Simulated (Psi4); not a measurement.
**M06-2X/def2-SVP (core potential, ints tolerance 1e-06, sweep point 3) run of RbI (SMILES [Rb][I])**

What is the vertical ionisation energy of RbI at M06-2X/def2-SVP (core potential, ints tolerance 1e-06, sweep point 3)? 

Program for the calculation: Psi4 1.11.

4 further runs of the same task are left out: 4 set aside as unsound or not needed.

## 1. The molecule

RbI has 2 atoms, charge 0, and is taken as a singlet. SMILES: `[Rb][I]`. The bond length is the measured one.

Bond lengths: Rb1–I2 3.177 Å.

## 2. A single-point energy at M06-2X/def2-SVP (core potential, ints tolerance 1e-06, sweep point 3)

input.dat reads:

```
memory 1600 MB

molecule {
  0 1
  Rb     0.000000     0.000000     0.000000
  I      0.000000     0.000000     3.176879
  symmetry c1
}

set reference rks
set puream true
set scf_type direct
set dft_radial_points 99
set dft_spherical_points 590
set ints_tolerance 1e-06
set maxiter 60

result = energy("m06-2x/def2-SVP")
```

Started as:

```sh
$ psi4 input.dat output.dat -n 1
```

output.dat:

```text
[...]
    !!!  WARNING: ECP capability is in beta. Please check occupations closely.  !!!
[...]
  Running in c1 symmetry.
[...]
  Nuclear repulsion =   37.478566983744109
[...]
  Multiplicity = 1
[...]
  Nalpha       = 17
  Nbeta        = 17
[...]
    Number of basis functions: 50
[...]
   @DF-RKS iter   1:  -321.56724497413609   -3.47684e+00   1.04818e-02 ADIIS/DIIS
[...]
   @RKS iter  10:  -321.74900100985235   -4.20044e-09   2.76897e-07 DIIS
[...]
    Orbital Energies [Eh]
    ---------------------
    Doubly Occupied:
       1A     -6.988103     2A     -4.976109     3A     -4.974557
       4A     -4.974557     5A     -1.945180     6A     -1.944514
       7A     -1.944514     8A     -1.943026     9A     -1.943019
      10A     -1.384594    11A     -0.729777    12A     -0.729379
      13A     -0.729379    14A     -0.656292    15A     -0.243911
      16A     -0.233272    17A     -0.233272
[...]
  @RKS Final Energy:  -321.74900100985235
   => Energetics <=
    Nuclear Repulsion Energy =             37.4785669837441091
    One-Electron Energy =                -635.1503017315626494
    Two-Electron Energy =                 288.4922896752901806
    DFT Exchange-Correlation Energy =     -12.5695559373240169
    Empirical Dispersion Energy =           0.0000000000000000
    VV10 Nonlocal Energy =                  0.0000000000000000
    Total Energy =                       -321.7490010098523499
[...]
 Multipole Moments:
 ------------------------------------------------------------------------------------
     Multipole            Electronic (a.u.)      Nuclear  (a.u.)        Total (a.u.)
 ------------------------------------------------------------------------------------
 L = 1.  Multiply by 2.5417464519 to convert [e a0] to [Debye]
 Dipole X            :          0.0000000            0.0000000            0.0000000
 Dipole Y            :          0.0000000            0.0000000            0.0000000
 Dipole Z            :        -32.4505277           27.7943336           -4.6561941
 Magnitude           :                                                    4.6561941
[...]
```

Run time: 3.9 s. Hardware: 1 thread of AMD EPYC 9R45 (Zen 5), shared host; peak memory 0.53 GiB.

## 3. The doublet cation, same level

calc.inp reads:

```
memory 1600 mb

molecule mol {
  1 2
  Rb     0.000000     0.000000     0.000000
  I      0.000000     0.000000     3.176879
  symmetry c1
}

set {
  basis                def2-SVP
  reference            uks
  puream               true
  scf_type             direct
  dft_radial_points    99
  dft_spherical_points 590
  ints_tolerance       1e-06
  maxiter              150
}

e_tot = energy('m06-2x')
print_variables()
```

Started as:

```sh
$ psi4 -n 1 calc.inp calc.out
```

calc.out:

```text
[...]
    !!!  WARNING: ECP capability is in beta. Please check occupations closely.  !!!
[...]
  Running in c1 symmetry.
[...]
  Nuclear repulsion =   37.478566983744109
[...]
  Multiplicity = 2
[...]
  Nalpha       = 17
  Nbeta        = 16
[...]
    Number of basis functions: 50
[...]
   @DF-UKS iter   1:  -321.41378415622012   -3.32337e+00   6.69893e-03 DIIS/ADIIS
[...]
   @UKS iter   9:  -321.47396827039131   -8.05886e-09   4.96938e-07 DIIS
[...]
   @S^2 Observed:                7.535557063E-01
[...]
    Orbital Energies [Eh]
    ---------------------
    Alpha Occupied:
       1A     -7.290045     2A     -5.292652     3A     -5.270552
       4A     -5.269075     5A     -2.260681     6A     -2.255047
       7A     -2.253622     8A     -2.235290     9A     -2.235206
      10A     -1.550601    11A     -0.974456    12A     -0.893878
      13A     -0.893060    14A     -0.890727    15A     -0.546032
      16A     -0.514263    17A     -0.505215
    Alpha Virtual:
      18A     -0.175927    19A     -0.116648    20A     -0.113980
      21A     -0.111831    22A     -0.082431    23A     -0.082118
      24A     -0.073805    25A     -0.071753    26A     -0.070655
[...]
  @UKS Final Energy:  -321.47396827039131
   => Energetics <=
    Nuclear Repulsion Energy =             37.4785669837441091
    One-Electron Energy =                -626.2646322777172827
    Two-Electron Energy =                 279.7603354767867359
    DFT Exchange-Correlation Energy =     -12.4482384532049224
    Empirical Dispersion Energy =           0.0000000000000000
    VV10 Nonlocal Energy =                  0.0000000000000000
    Total Energy =                       -321.4739682703913104
[...]
 Multipole Moments:
 ------------------------------------------------------------------------------------
     Multipole            Electronic (a.u.)      Nuclear  (a.u.)        Total (a.u.)
 ------------------------------------------------------------------------------------
 L = 1.  Multiply by 2.5417464519 to convert [e a0] to [Debye]
 Dipole X            :          0.0000633            0.0000000            0.0000633
 Dipole Y            :         -0.0000664            0.0000000           -0.0000664
 Dipole Z            :        -30.7915227           27.7943336           -2.9971891
 Magnitude           :                                                    2.9971891
[...]
```

Run time: 5.1 s. Hardware: 1 thread of AMD EPYC 9R45 (Zen 5), shared host; peak memory 0.53 GiB.

## 4. What came out

At M06-2X/def2-SVP (core potential, ints tolerance 1e-06, sweep point 3):

```
                                          quantity          value
                         singlet RbI: total energy  -321.74900 Eh
                        singlet RbI: dipole moment        11.83 D
                          singlet RbI: HOMO energy       -6.35 eV
                          singlet RbI: LUMO energy       -1.47 eV
                        singlet RbI: HOMO–LUMO gap        4.87 eV
                      doublet cation: total energy  -321.47397 Eh
doublet cation: HOMO energy (highest over α and β)      -13.26 eV
 doublet cation: LUMO energy (lowest over α and β)       -8.71 eV
                              doublet cation: ⟨S²⟩          0.754
vertical ionisation energy (to the doublet cation)       7.484 eV
```

What this shows: Removing an electron at fixed nuclei costs 7.48 eV (722 kJ/mol). The negative HOMO energy of the first species, 6.35 eV, lies 1.14 eV below that difference.
